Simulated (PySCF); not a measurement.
# C₄H₄N₂Se: runs on many settings, part 2 of 2

PySCF 2.14.0. Atoms count from 0. Earlier steps stand in the parts before.

## (6) Indirect couplings: PBE0/6-31G*

What the job is given:

```
{"job": {"kind": "j", "xc": "PBE0", "basis": "6-31G*", "scf": {"conv": 1e-07}}, "charge": 0, "multiplicity": 1}
N     -2.247581    -0.482717     0.492630
C     -1.349828     0.385227     0.333825
C      0.056252     0.194760    -0.004025
C      0.691200    -1.060239    -0.224806
N      1.955510    -1.076099    -0.519506
Se     2.617435     0.576431    -0.576907
C      0.954581     1.227038    -0.152652
H     -1.946493    -1.447968     0.366478
H     -1.655747     1.420825     0.464491
H      0.182833    -2.010704    -0.162126
H      0.747262     2.276117    -0.043365
```

Method: PBE0/6-31G* indirect spin-spin coupling, non-relativistic, gas phase.

Standard output:

```text
final grid: 101384 points
cycle   1  E = -2664.8955708300  dE =  4.460e-01  |g| = 4.569e-01  |ddm| = 3.835e+00
cycle   2  E = -2664.8084674991  dE =  8.710e-02  |g| = 7.573e-01  |ddm| = 1.402e+00
cycle   3  E = -2664.9414287990  dE = -1.330e-01  |g| = 1.365e-01  |ddm| = 9.271e-01
cycle   4  E = -2664.9452781079  dE = -3.849e-03  |g| = 6.210e-02  |ddm| = 1.887e-01
cycle   5  E = -2664.9462945858  dE = -1.016e-03  |g| = 1.682e-02  |ddm| = 8.636e-02
cycle   6  E = -2664.9463603769  dE = -6.579e-05  |g| = 7.036e-03  |ddm| = 2.207e-02
cycle   7  E = -2664.9463714584  dE = -1.108e-05  |g| = 1.369e-03  |ddm| = 6.675e-03
cycle   8  E = -2664.9463718870  dE = -4.286e-07  |g| = 4.760e-04  |ddm| = 1.901e-03
cycle   9  E = -2664.9463719430  dE = -5.600e-08  |g| = 1.536e-04  |ddm| = 5.788e-04
converged SCF energy = -2664.9463719430

Indirect spin-spin couplings (Hz)
  i      j    bonds     total        FC       PSO       DSO        SD
  0 N    1 C    1    -13.043   -18.121     6.975    -0.058    -1.840
  0 N    2 C    2      2.490     2.237    -0.080     0.011     0.321
  0 N    3 C    3     -0.690    -0.478     0.062    -0.009    -0.265
  0 N    4 N    4     -0.410    -0.185    -0.032    -0.008    -0.186
  0 N    6 C    3     -3.068    -1.554    -0.421     0.024    -1.117
  0 N    7 H    1    -52.156   -51.322    -0.526    -0.309     0.001
  0 N    8 H    2     -9.482   -10.811     1.225     0.204    -0.099
  0 N    9 H    4      0.178     0.125     0.091    -0.060     0.023
  0 N   10 H    4      0.704     0.732    -0.141     0.106     0.007
  1 C    2 C    1     63.822    65.468    -1.973     0.326         -
  1 C    3 C    2      2.005     1.870     0.095     0.040         -
  1 C    4 N    3     -0.889    -0.574    -0.146     0.021    -0.190
  1 C    6 C    2      0.473     0.350     0.063     0.059         -
  1 C    7 H    2     -8.568    -5.676    -2.231    -0.661         -
  1 C    8 H    1    176.872   176.264    -0.468     1.077         -
  1 C    9 H    3      0.659     0.735    -0.108     0.032         -
  1 C   10 H    3      3.930     3.899    -0.113     0.144         -
  2 C    3 C    1     73.413    77.121    -4.074     0.366         -
  2 C    4 N    2      3.619     2.923     0.229    -0.021     0.488
  2 C    6 C    1     84.309    90.299    -6.368     0.379         -
  2 C    7 H    3     10.865    10.870    -0.186     0.182         -
  2 C    8 H    2     10.853    11.148    -0.301     0.006         -
  2 C    9 H    2     10.106    10.714    -0.511    -0.097         -
  2 C   10 H    2      0.512     1.612    -0.954    -0.146         -
  3 C    4 N    1     -7.391   -11.937     5.984    -0.140    -1.299
  3 C    6 C    2      0.996     1.152    -0.239     0.084         -
  3 C    7 H    4     -0.899    -0.981    -0.418     0.501         -
  3 C    8 H    3      3.618     3.695     0.260    -0.337         -
  3 C    9 H    1    177.592   176.692    -0.381     1.281         -
  3 C   10 H    3      8.729     9.048     0.145    -0.464         -
  4 N    6 C    2     -3.295    -3.937     1.620    -0.001    -0.978
  4 N    9 H    2    -12.887   -13.929     1.026     0.035    -0.019
  4 N   10 H    3      2.200     1.736     0.184     0.280    -0.000
  6 C    7 H    4     -1.489    -1.727     0.440    -0.201         -
  6 C    8 H    3      1.679     1.612    -0.226     0.293         -
  6 C    9 H    3      4.914     5.195     0.144    -0.425         -
  6 C   10 H    1    181.851   181.100    -0.651     1.403         -
  7 H    8 H    3     24.798    27.027     1.825    -4.054         -
  7 H    9 H    5      1.259    -0.102    -1.882     3.243         -
  7 H   10 H    5      0.195     0.624     0.808    -1.238         -
  8 H    9 H    4     -1.274    -0.672     1.003    -1.605         -
  8 H   10 H    4      0.372    -0.392    -0.863     1.627         -
  9 H   10 H    4     -0.894     0.013     1.155    -2.062         -
```

It took 9.7 s on 1 thread of AMD EPYC 9R45, shared host; peak memory 0.83 GiB.

The basis is not made for couplings: without tight functions at the nuclei these values are rough.

This run: J(C6,H10) 181.9 Hz, J(C3,H9) 177.6 Hz, J(C1,H8) 176.9 Hz.

## (7) Run by run: spin-spin couplings

Couplings (Hz), with basis size and wall time:

```
             run  C6–H10  C3–H9  C1–H8  C2–C6  C2–C3  C1–C2  N0–H7  functions   time
KT2/aug-pcSseg-1   182.1  177.9  175.2   80.2   65.8   56.1  -55.9        242   31 s
     PBE0/6-31G*   181.9  177.6  176.9   84.3   73.4   63.8  -52.2        124  9.7 s
```

## (8) Comparing the runs: NMR shifts

Isotropic shieldings (ppm) of some atoms, chosen among heavy atoms and hydrogens apart, with basis size and wall time:

```csv
run,C3,C2,H7,H10,N4,N0,Se5,functions,time
BP86/aug-pcSseg-1,23.1,37.6,20.75,22.78,-104.7,-71.5,670,242,37 s
OLYP/def2-TZVP in dimethylsulfoxide,32.1,48.5,21.54,22.50,-72.5,-33.0,811,258,12 s
```

## (9) What came out

What follows sums up all 2 parts.

| quantity | value |
| --- | --- |
| lowest singlet (PBE0/def2-SVPD) | 4.46 eV (278 nm), f = 0.002 |
| brightest single state of those computed | state 12, 6.67 eV, f = 0.332 |
| lowest triplet | 3.51 eV |
| largest coupling of the table (KT2/aug-pcSseg-1) | 1J(C,H) C6–H10, 182.1 Hz |
| 13C shifts against TMS (BP86/aug-pcSseg-1) | 166.8, 163.9, 159.5, 145.0 ppm |
| 1H shifts against TMS (BP86/aug-pcSseg-1) | 10.91, 9.15, 8.88, 8.88 ppm |
| 15N shifts against NH3 (BP86/aug-pcSseg-1) | 362.4, 329.2 ppm |
| shieldings of Se (BP86/aug-pcSseg-1) | Se5 670.3 ppm |
| range of J(C6,H10), mean over like pairs | 181.9 to 182.1 Hz |
| range of the shielding of Se5 | 670 to 811 ppm |

What this shows: Single values in the summary come from the first run of each kind that ended normally (PBE0/def2-SVPD; KT2/aug-pcSseg-1; BP86/aug-pcSseg-1), which need not be the best level. The lowest singlet, at 4.46 eV, is HOMO−1→LUMO 0.86, HOMO−1→LUMO+1 0.12 and is weak; of the 25 states computed, the strongest absorption comes from state 12 at 6.67 eV. The lowest triplet lies 0.95 eV below the lowest singlet (triplets in Tamm-Dancoff, singlets in full TDDFT). In the run at KT2/aug-pcSseg-1, the largest coupling of the table is C6–H10, 182.1 Hz, of which the Fermi-contact term gives 181.0 Hz. Couplings across rotatable bonds belong to this one conformer; where others are populated, the observed values are averages. At BP86/aug-pcSseg-1: Shielding is most anisotropic at Se5 (span 838 ppm, paramagnetic term -2331 ppm). NICS(1)zz of -25 ppm above the planar ring from C2 marks a diatropic (aromatic) ring current. The coupling C6–H10, as a mean over pairs of its kind, runs from 181.9 Hz (PBE0/6-31G*) to 182.1 Hz (KT2/aug-pcSseg-1). Across the 2 runs the shielding of Se5 moves most, between 670 (BP86/aug-pcSseg-1) and 811 ppm (OLYP/def2-TZVP in dimethylsulfoxide). Spin-orbit coupling is left out, which matters for shieldings and couplings at and beside the heavy atoms. Couplings from bases without tight functions are rough.
